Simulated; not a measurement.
# CoSi2: relaxing cell and atoms, part 3 of 4

The task, for CoSi2: 4 runs in a chain (relaxing cell and atoms).

DFT PBE, scalar-relativistic, plane waves, PAW. Earlier steps stand in the parts before.

## Step 4: Relaxing cell and atoms

It takes the final geometry of step 2: the cell is strained.

input.yaml reads:

```yaml
crystal:
  lattice:
    - [5.4132299041, 0.0, 0.0]
    - [0.0, 5.4132299041, 0.0]
    - [0.0, 0.0, 5.3167564999]
  atoms:
    - { symbol: Co, position: [0.0, 0.0, 0.0] }
    - { symbol: Co, position: [0.0, 0.5, 0.5] }
    - { symbol: Co, position: [0.5, 0.0, 0.5] }
    - { symbol: Co, position: [0.5, 0.5, 0.0] }
    - { symbol: Si, position: [0.25, 0.25, 0.25] }
    - { symbol: Si, position: [0.75, 0.75, 0.75] }
    - { symbol: Si, position: [0.25, 0.75, 0.75] }
    - { symbol: Si, position: [0.75, 0.25, 0.25] }
    - { symbol: Si, position: [0.75, 0.25, 0.75] }
    - { symbol: Si, position: [0.25, 0.75, 0.25] }
    - { symbol: Si, position: [0.75, 0.75, 0.25] }
    - { symbol: Si, position: [0.25, 0.25, 0.75] }
scf:
  occupations: { method: methfessel_paxton, width: 0.1 }
output:
  forces: true
  stress: true
  eigenvalues: true
kpoints:
  mp_grid: { grid: [10, 10, 10] }
hamiltonian:
  xc: pbe
relax:
  f_tol: 0.005
  adjacent_minimum: "off"
  cell: { stress_tol: 0.03, fix: [a, b, angles] }
```

The run is started by

```bash
$ dft run input.yaml --threads 4 --pin off --max-ram 10240MiB --backend cpu --events-out ev --progress --plain --runs-dir out
```

Output:

```text
Warning: RAYON_NUM_THREADS=4 ignored (pool sized by the plan → 4); use --threads N
Engine: dft, aarch64-unknown-linux-gnu
Pseudopotentials: kind: paw
Pseudopotential: Co, paw, valence charge 17, recommended cutoff 420 eV (normal), Co.paw
Pseudopotential: Si, paw, valence charge 4, recommended cutoff 420 eV (normal), Si.paw
Functional definition: PBE
  parameter kappa = 0.804
  parameter beta = 0.06672455060314922
  exchange = pbe_x(kappa = kappa, mu = beta*pi^2/3)
  correlation = pbe_c(beta = beta)
Crystal: 12 atoms, lattice volume = 155.797 Å³
Basis set: ecut = 420 eV, 3021 PW (Γ), exchange–correlation on 80×80×72 points (8 copies of the dense FFT grid, shifted against one another)
Bands: 62, of which v1, the nominal top of the filled ones, is band 50 counted from 1 (49 counted from 0)
Symmetry: 64 space group operations
Space group: I4/mmm (ITA 139), of the structure as read, at distance tolerance 5.4e-5 Å
k-points: 126 of 1000
Non-local potential: Co, projectors of the file, l = 0: 3, l = 1: 2, l = 2: 3, l = 3: 1
Non-local potential: Si, projectors of the file, l = 0: 2, l = 1: 2, l = 2: 2
PAW form: soft (Blöchl's): semilocal exchange-correlation on the pseudo side does not see the compensation charge
PAW one-centre angular grid: Co, 590 points (default); XC on 64 Gauss nodes
PAW one-centre angular grid: Si, 110 points (default); XC on 64 Gauss nodes
Initial density: superposition of atomic densities (neutral atoms: chi_scale 0, normalization atom), corrected by the library's trained network
Initial wavefunctions: pseudopotential atomic-orbital guess
Functional: x = pbe(κ = 0.804, μ = 0.2195149727645171), c = pbe(β = 0.06672455060314922)
SCF iter   1: F=—  HF=-25596.681371 eV  |F-HF|=—  |Δ(HF+E_count)|=         —  Δρ=4.85e-3  dr2=3.49e-2  ethr=1.77e-3  ⟨swp⟩=7.3  Hψ=32081  notcnv=0  defer=74
preconditioner: auto → Kerker (q_TF=auto, 2.534 Å⁻¹)  [metal: Δε(μ)=0.002 eV  Ē_g=6.926 eV  σ=0.100 eV  W_gap=0.02  n_scr=32 (ndim 8)  ℏωp=24.5 eV  f_vac=0.003  D(μ)=4.12/eV (n_scr^D=26)]
SCF iter   2: F=—  HF=-25596.681622 eV  |F-HF|=—  |Δ(HF+E_count)|=   2.52e-4  S|Δr|=    0.00e0  Δρ=3.56e-3  dr2=2.20e-2  ethr=3.49e-5  ⟨swp⟩=2.0  Hψ=12117  notcnv=0  defer=104
SCF iter   3: F=—  HF=-25596.682708 eV  |F-HF|=—  |Δ(HF+E_count)|=   1.09e-3  S|Δr|=    0.00e0  Δρ=4.47e-3  dr2=1.95e-2  ethr=2.20e-5  ⟨swp⟩=2.0  Hψ=10545  notcnv=0  defer=104
SCF iter   4: F=—  HF=-25596.681281 eV  |F-HF|=—  |Δ(HF+E_count)|=   1.43e-3  S|Δr|=    0.00e0  Δρ=2.01e-3  dr2=4.09e-3  ethr=1.95e-5  ⟨swp⟩=1.0  Hψ=7150  notcnv=0  defer=104
SCF iter   5: F=—  HF=-25596.681123 eV  |F-HF|=—  |Δ(HF+E_count)|=   1.58e-4  S|Δr|=    0.00e0  Δρ=7.29e-4  dr2=5.86e-4  ethr=4.09e-6  ⟨swp⟩=1.0  Hψ=7163  notcnv=0  defer=104
SCF iter   6: F=—  HF=-25596.681105 eV  |F-HF|=—  |Δ(HF+E_count)|=   1.82e-5  S|Δr|=    0.00e0  Δρ=4.99e-5  dr2=5.52e-6  ethr=5.86e-7  ⟨swp⟩=2.0  Hψ=9374  notcnv=0  defer=104
SCF iter   7: F=—  HF=-25596.681032 eV  |F-HF|=—  |Δ(HF+E_count)|=   7.31e-5  S|Δr|=    0.00e0  Δρ=2.70e-5  dr2=1.01e-6  ethr=5.52e-9  ⟨swp⟩=2.0  Hψ=11455  notcnv=0  defer=104
SCF iter   8: F=-25596.681032 eV  HF=-25596.681032 eV  |F-HF|=8.38e-8  |Δ(HF+E_count)|=   1.03e-7  S|Δr|=    0.00e0  Δρ=9.55e-6  dr2=9.39e-8  ethr=1.00e-10  ⟨swp⟩=11.0  Hψ=39098  notcnv=0
SCF 1 converged in 8 iterations: F = -25596.681032 eV  dr2 = 9.39e-8
relax step   1: F+E_penalty+E_count = -25596.68103178 eV  Δ(F+E_penalty+E_count) = +0.000e0 eV  max|allowed force component| = 9.758e-18 eV/Å  Δτ_max = 0.0000 Å  P = -2.054 GPa  Ω = 155.797 Å³  fix = [a, b, alpha, beta, gamma]  reactions: a -2.598, b -2.598 GPa  (8 SCF iters, dr2 threshold 1.00e-7 eV, accepted)
Crystal: 12 atoms, lattice volume = 155.469 Å³
Initial density: handed on by an earlier stage of this run
Initial wavefunctions: those handed on with the density
iter 1 solved again at ethr=4.55e-8 eV; its pass at ethr=3.10e-3 eV (dr2=4.55e-5 eV) is discarded
SCF iter   1: F=—  HF=-25596.682707 eV  |F-HF|=—  |Δ(HF+E_count)|=         —  Δρ=2.39e-4  dr2=5.43e-5  ethr=4.55e-8  ⟨swp⟩=3.0  Hψ=38457  notcnv=0
preconditioner: auto → Kerker (q_TF=auto, 2.535 Å⁻¹)  [metal: Δε(μ)=0.008 eV  Ē_g=6.949 eV  σ=0.100 eV  W_gap=0.07  n_scr=32 (ndim 8)  ℏωp=24.6 eV  f_vac=0.000  D(μ)=4.01/eV (n_scr^D=26)]
SCF iter   2: F=—  HF=-25596.682628 eV  |F-HF|=—  |Δ(HF+E_count)|=   7.89e-5  S|Δr|=    0.00e0  Δρ=1.28e-4  dr2=2.40e-5  ethr=4.55e-8  ⟨swp⟩=1.0  Hψ=7818  notcnv=0
SCF iter   3: F=—  HF=-25596.682625 eV  |F-HF|=—  |Δ(HF+E_count)|=   2.86e-6  S|Δr|=    0.00e0  Δρ=4.78e-5  dr2=5.54e-6  ethr=2.40e-8  ⟨swp⟩=1.0  Hψ=7812  notcnv=0
SCF iter   4: F=-25596.682625 eV  HF=-25596.682625 eV  |F-HF|=9.53e-8  |Δ(HF+E_count)|=   2.92e-7  S|Δr|=    0.00e0  Δρ=1.49e-5  dr2=4.48e-7  ethr=1.20e-9  ⟨swp⟩=3.4  Hψ=29215  notcnv=0
SCF 2 converged in 4 iterations: F = -25596.682625 eV  dr2 = 4.48e-7
relax step   2: F+E_penalty+E_count = -25596.68262483 eV  Δ(F+E_penalty+E_count) = -1.593e-3 eV  max|allowed force component| = 3.188e-17 eV/Å  Δτ_max = 0.0000 Å  P = -1.686 GPa  Ω = 155.469 Å³  energy of the carried Pulay correction = +1.416e-4 eV  fix = [a, b, alpha, beta, gamma]  reactions: a -2.304, b -2.304 GPa  (4 SCF iters, dr2 threshold 1.20e-6 eV, accepted)
Crystal: 12 atoms, lattice volume = 155.183 Å³
iter 1 solved again at ethr=3.81e-8 eV; its pass at ethr=3.10e-3 eV (dr2=3.81e-5 eV) is discarded
SCF iter   1: F=—  HF=-25596.683228 eV  |F-HF|=—  |Δ(HF+E_count)|=         —  Δρ=2.02e-4  dr2=4.27e-5  ethr=3.81e-8  ⟨swp⟩=3.0  Hψ=38196  notcnv=0
preconditioner: auto → Kerker (q_TF=auto, 2.536 Å⁻¹)  [metal: Δε(μ)=0.001 eV  Ē_g=6.958 eV  σ=0.100 eV  W_gap=0.01  n_scr=32 (ndim 8)  ℏωp=24.6 eV  f_vac=0.000  D(μ)=3.98/eV (n_scr^D=26)]
SCF iter   2: F=—  HF=-25596.683149 eV  |F-HF|=—  |Δ(HF+E_count)|=   7.91e-5  S|Δr|=    0.00e0  Δρ=1.14e-4  dr2=2.05e-5  ethr=3.81e-8  ⟨swp⟩=1.0  Hψ=7812  notcnv=0
SCF iter   3: F=—  HF=-25596.683146 eV  |F-HF|=—  |Δ(HF+E_count)|=   2.16e-6  S|Δr|=    0.00e0  Δρ=3.44e-5  dr2=3.07e-6  ethr=2.05e-8  ⟨swp⟩=1.0  Hψ=7812  notcnv=0
SCF iter   4: F=-25596.683146 eV  HF=-25596.683147 eV  |F-HF|=6.96e-8  |Δ(HF+E_count)|=   1.60e-7  S|Δr|=    0.00e0  Δρ=1.44e-5  dr2=3.84e-7  ethr=5.06e-10  ⟨swp⟩=3.8  Hψ=32370  notcnv=0
SCF 3 converged in 4 iterations: F = -25596.683146 eV  dr2 = 3.84e-7
relax step   3: F+E_penalty+E_count = -25596.68314647 eV  Δ(F+E_penalty+E_count) = -5.216e-4 eV  max|allowed force component| = 4.554e-17 eV/Å  Δτ_max = 0.0000 Å  P = -1.362 GPa  Ω = 155.183 Å³  energy of the carried Pulay correction = +2.653e-4 eV  fix = [a, b, alpha, beta, gamma]  reactions: a -2.046, b -2.046 GPa  (4 SCF iters, dr2 threshold 5.06e-7 eV, accepted)
Initial wavefunctions: pseudopotential atomic-orbital guess (no wavefunctions were taken with the density)
iter 1 solved again at ethr=4.43e-6 eV; its pass at ethr=3.10e-3 eV (dr2=4.43e-3 eV) is discarded
SCF iter   1: F=—  HF=-25596.682979 eV  |F-HF|=—  |Δ(HF+E_count)|=         —  Δρ=2.43e-5  dr2=4.95e-7  ethr=4.43e-6  ⟨swp⟩=2.9  Hψ=49610  notcnv=0
eigensolver tolerance schedule: the retry pair's looser diagonalisation over-reported the residual by 8944.72 of it (diagonalisation noise at an unbounded share of the residual, at the tolerance the schedule requests for it); recorded, not acted on — ethr = c·dr2/N_el stays at c = 1.0e-1
preconditioner: auto → Kerker (q_TF=auto, 2.536 Å⁻¹)  [metal: Δε(μ)=0.002 eV  Ē_g=6.957 eV  σ=0.100 eV  W_gap=0.02  n_scr=32 (ndim 8)  ℏωp=24.6 eV  f_vac=0.000  D(μ)=3.98/eV (n_scr^D=26)]
SCF iter   2: F=—  HF=-25596.682905 eV  |F-HF|=—  |Δ(HF+E_count)|=   7.38e-5  S|Δr|=    0.00e0  Δρ=1.04e-5  dr2=1.72e-7  ethr=4.95e-10  ⟨swp⟩=2.9  Hψ=15630  notcnv=0
SCF iter   3: F=—  HF=-25596.682905 eV  |F-HF|=—  |Δ(HF+E_count)|=   8.16e-8  S|Δr|=    0.00e0  Δρ=4.40e-6  dr2=4.29e-8  ethr=1.72e-10  ⟨swp⟩=2.0  Hψ=9601  notcnv=0
SCF iter   4: F=—  HF=-25596.682905 eV  |F-HF|=—  |Δ(HF+E_count)|=   2.60e-8  S|Δr|=    0.00e0  Δρ=2.09e-6  dr2=4.57e-9  ethr=4.29e-11  ⟨swp⟩=2.1  Hψ=11637  notcnv=0
SCF iter   5: F=—  HF=-25596.682905 eV  |F-HF|=—  |Δ(HF+E_count)|=  9.86e-10  S|Δr|=    0.00e0  Δρ=5.67e-7  dr2=5.01e-10  ethr=4.57e-12  ⟨swp⟩=2.0  Hψ=11918  notcnv=0
SCF iter   6: F=—  HF=-25596.682905 eV  |F-HF|=—  |Δ(HF+E_count)|=  5.46e-11  S|Δr|=    0.00e0  Δρ=3.13e-7  dr2=1.33e-10  ethr=1.00e-12  ⟨swp⟩=1.0  Hψ=7812  notcnv=0
SCF iter   7: F=-25596.682905 eV  HF=-25596.682905 eV  |F-HF|=3.64e-12  |Δ(HF+E_count)|=  1.82e-11  S|Δr|=    0.00e0  Δρ=3.16e-8  dr2=6.30e-13  ethr=1.00e-12  ⟨swp⟩=6.1  Hψ=27518  notcnv=0
SCF 4 converged in 7 iterations: F = -25596.682905 eV  dr2 = 6.30e-13
relax step   4: F+E_penalty+E_count = -25596.68290499 eV  Δ(F+E_penalty+E_count) = +2.415e-4 eV  max|allowed force component| = 4.084e-17 eV/Å  Δτ_max = 0.0000 Å  P = -1.365 GPa  Ω = 155.183 Å³  fix = [a, b, alpha, beta, gamma]  reactions: a -2.047, b -2.047 GPa  stress off target by 1.46e-4 GPa on what of the cell is left free  SCF on the basis re-selected at this cell (its energy is not comparable with the rows above)  (7 SCF iters)
basis re-selected at this cell: Δ(F+E_penalty+E_count) = +2.415e-4 eV, ΔP = -0.003 GPa vs the last step (what re-selecting the basis moved, of the pressure what is left beyond the Pulay correction that the steps carried, after the strain that the cell walked since its last selection, with what the two solves' SCF thresholds leave and, on support functions, any second-order correction that the steps lacked; it is no measure of the basis error at this ecutwfc). This SCF's stress stands 1.46e-4 GPa from its target on what of the cell is left free (relax.cell.stress_tol is 3.00e-2 GPa) and its largest allowed force component is 4.08e-17 eV/Å (relax.f_tol is 5.00e-3 eV/Å): within both
SCF converged after 7 iterations
Stability not checked: this state was not tested for a lower state beside it, because cold or Methfessel-Paxton smearing, or corrected tetrahedra, fill the levels in a way that the test cannot read (fill_not_monotonic; see scf.lower_state_search)
Free energy (F): -25596.682905 eV
Harris-Foulkes:  -25596.682905 eV  (|F-HF|=3.64e-12)
Internal energy: -25596.683357 eV  (E = F + TS)
E sigma→0 (E₀):  -25596.683018 eV
Entropy (-TS):   0.000452 eV (0.038 meV/atom)
Fermi energy:    12.711501 eV
--- Per-component energies (eV) ---
  E_band       = -1149.960372
  E_kinetic    = 2186.786178
  E_local      = -16428.939272  (includes V_loc(G=0)·N_el)
  E_nonlocal   = 2004.517022
  E_hartree    = 7145.051057
  E_xc         = -1095.160985
  E_vxc        = -1219.372312  (∫ρ·V_xc dr)
  E_paw        = -10165.282651  (= ΣΔE_a)
  E_vpaw       = -1983.054482  (= ΣTr[D̂ρ^β])
  E_aug_tail   = 0.000343  (compensation charges beyond the density's cutoff)
  E_ewald      = -9243.655048
  E_smearing   = 0.000452  (= −TS)
  E_closure    = 0.000000  (closes the sum)
  Σ components = -25596.682905   (vs F -25596.682905, Δ=0.00e0)
--- Forces (eV/Å), atoms counted from 1 ---
  atom   1  Co    -0.00000000    -0.00000000    -0.00000000
  atom   2  Co    -0.00000000     0.00000000     0.00000000
  atom   3  Co     0.00000000    -0.00000000     0.00000000
  atom   4  Co     0.00000000     0.00000000     0.00000000
  atom   5  Si     0.00000000    -0.00000000     0.00000000
  atom   6  Si    -0.00000000     0.00000000    -0.00000000
  atom   7  Si     0.00000000    -0.00000000     0.00000000
  atom   8  Si    -0.00000000     0.00000000    -0.00000000
  atom   9  Si     0.00000000    -0.00000000     0.00000000
  atom  10  Si    -0.00000000     0.00000000    -0.00000000
  atom  11  Si     0.00000000    -0.00000000     0.00000000
  atom  12  Si    -0.00000000     0.00000000    -0.00000000
  max |Σ_I F_I| component: 1.13e-17 eV/Å
--- Stress (GPa, compression-positive) ---
       -2.047495       0.000000      -0.000000
        0.000000      -2.047495       0.000000
       -0.000000       0.000000       0.000146
  P = ⅓ Tr σ = -1.3649 GPa (-13.649 kbar)
--- Band table (eV; the first three rows and the last of 126) ---
  k-point 0: bands = ["-82.0134", "-82.0134", "-82.0134", "-82.0134", "-45.3375", "-45.3375", "-45.3361", "-45.3361", "-45.3359", "-45.3359", "-45.3352", "-45.3352", "-45.3131", "-45.3116", "-45.3116", "-45.3107", "-0.3413", "3.5882", "3.5882", "3.9176", "5.5725", "5.5725", "5.5844", "6.1263", "6.4023", "6.4023", "8.6136", "8.7213", "8.7213", "8.9975", "8.9975", "8.9987", "8.9987", "9.2537", "9.2537", "10.7323", "10.7323", "10.8037", "10.8037", "10.8041", "10.8194", "10.8194", "10.8516", "10.8516", "10.8857", "10.9021", "11.4063", "11.4331", "11.4331", "13.3858", "14.1890", "14.3353", "14.3353", "15.5806", "15.6899", "15.6899", "15.9286", "16.0628", "16.0628", "16.2157", "16.2157", "16.3026"]
  k-point 1: bands = ["-82.0134", "-82.0134", "-82.0134", "-82.0134", "-45.3374", "-45.3374", "-45.3361", "-45.3361", "-45.3360", "-45.3360", "-45.3352", "-45.3352", "-45.3130", "-45.3116", "-45.3116", "-45.3108", "-0.2893", "3.5224", "3.6292", "3.6292", "5.6220", "5.6220", "6.0418", "6.1676", "6.2465", "6.2465", "8.5110", "8.7207", "8.7207", "8.9760", "8.9760", "8.9905", "8.9905", "9.1532", "9.1532", "10.7326", "10.7326", "10.8179", "10.8436", "10.8436", "10.8592", "10.8961", "10.8961", "10.9412", "10.9707", "10.9707", "11.3906", "11.4758", "11.4758", "13.4561", "14.1835", "14.4065", "14.4065", "15.2387", "15.2387", "15.5897", "15.8304", "15.8304", "16.0443", "16.1249", "17.1107", "17.1107"]
  k-point 2: bands = ["-82.0134", "-82.0134", "-82.0134", "-82.0134", "-45.3373", "-45.3373", "-45.3361", "-45.3361", "-45.3360", "-45.3360", "-45.3353", "-45.3353", "-45.3129", "-45.3116", "-45.3116", "-45.3110", "-0.1336", "2.8228", "3.7515", "3.7515", "5.7697", "5.7697", "5.8751", "5.8751", "6.2903", "6.9184", "8.2389", "8.4477", "8.4477", "8.7204", "8.7204", "8.9226", "8.9226", "9.5108", "9.5108", "10.7256", "10.7335", "10.7335", "10.8165", "10.8165", "10.8584", "11.1135", "11.1142", "11.1142", "11.1727", "11.1727", "11.3453", "11.6489", "11.6489", "13.6197", "14.1666", "14.4179", "14.4179", "14.6305", "14.6305", "15.5639", "15.6204", "16.2571", "16.2571", "16.4020", "17.3159", "18.0730"]
  k-point 125: bands = ["-82.0134", "-82.0134", "-82.0134", "-82.0134", "-45.3368", "-45.3368", "-45.3368", "-45.3368", "-45.3356", "-45.3356", "-45.3356", "-45.3356", "-45.3118", "-45.3118", "-45.3118", "-45.3118", "2.9508", "2.9508", "2.9508", "2.9508", "3.5101", "3.5101", "3.5101", "3.5101", "9.1530", "9.1530", "9.1530", "9.1530", "9.2076", "9.2076", "9.2076", "9.2076", "10.5677", "10.5677", "10.5677", "10.5677", "11.1285", "11.1285", "11.1285", "11.1285", "11.1395", "11.1395", "11.1395", "11.1395", "12.1636", "12.1636", "12.1636", "12.1636", "12.3106", "12.3106", "12.3106", "12.3106", "15.3927", "15.3927", "15.3927", "15.3927", "16.0995", "16.0995", "16.0995", "16.0995", "16.1203", "16.1203"]
--- Relaxed structure (3 steps of the walk, 3 accepted, 1 SCFs on fresh bases) ---
  F+E_penalty+E_count = -25596.68290499 eV   max|allowed force component| = 4.084e-17 eV/Å   (the final SCF, on the basis selected at the relaxed cell)
  cell:  # Å, volume = 155.1825 Å³
    - [5.4132299041, -1.105336513708397e-128, 2.4564820918601847e-130]
    - [-1.105336513708397e-128, 5.4132299041, -7.860742693952591e-129]
    - [2.4127032031086475e-130, -7.720650249947672e-129, 5.295779989761363]
  atoms:
    - { symbol: Co, position: [4.5402889132470575e-37, -2.0140859148840075e-37, 1.4149912348636124e-36] }
    - { symbol: Co, position: [6.364366722953328e-37, 0.5, 0.49999999999999994] }
    - { symbol: Co, position: [0.5, 2.5026781853410446e-37, 0.49999999999999994] }
    - { symbol: Co, position: [0.5, 0.5, 1.025868645276119e-36] }
    - { symbol: Si, position: [0.25, 0.25, 0.24999999999999997] }
    - { symbol: Si, position: [0.75, 0.75, 0.7499999999999999] }
    - { symbol: Si, position: [0.25, 0.75, 0.7499999999999999] }
    - { symbol: Si, position: [0.75, 0.25, 0.24999999999999997] }
    - { symbol: Si, position: [0.75, 0.25, 0.7499999999999999] }
    - { symbol: Si, position: [0.25, 0.75, 0.24999999999999997] }
    - { symbol: Si, position: [0.75, 0.75, 0.24999999999999997] }
    - { symbol: Si, position: [0.25, 0.25, 0.7499999999999999] }
```

Run time: 75 s. Hardware: 4 threads of Arm Neoverse V2, shared host; peak memory 1.2 GiB.

The steps of the relaxation:

| step | energy from step 1 (eV/cell) | largest force component (eV/Å) | pressure (GPa) | volume (Å³) |
| --- | --- | --- | --- | --- |
| 1 | 0.0000 | 0.0000 | -2.05 | 155.80 |
| 2 | -0.0016 | 0.0000 | -1.69 | 155.47 |
| 3 | -0.0021 | 0.0000 | -1.36 | 155.18 |
| 4 | -0.0019 | 0.0000 | -1.36 | 155.18 |

Step 1 is the start. Step 4 repeats the geometry before it on a plane-wave basis chosen anew for that cell, so its energy need not be comparable with the rows above.

|  | before | after | change |
| --- | --- | --- | --- |
| a (Å) | 5.413 | 5.413 | 0.0 % |
| b (Å) | 5.413 | 5.413 | 0.0 % |
| c (Å) | 5.317 | 5.296 | -0.4 % |
| volume (Å³/atom) | 12.98 | 12.93 | -0.4 % |
| shortest distance (Å) | 2.330 | 2.327 | -0.1 % |
| space group (0.01 Å) | I4/mmm | I4/mmm | same |

The run keeps the 64 symmetry operations of the start, so it could not have lowered the symmetry.

(Part 3 of 4 ends here.)
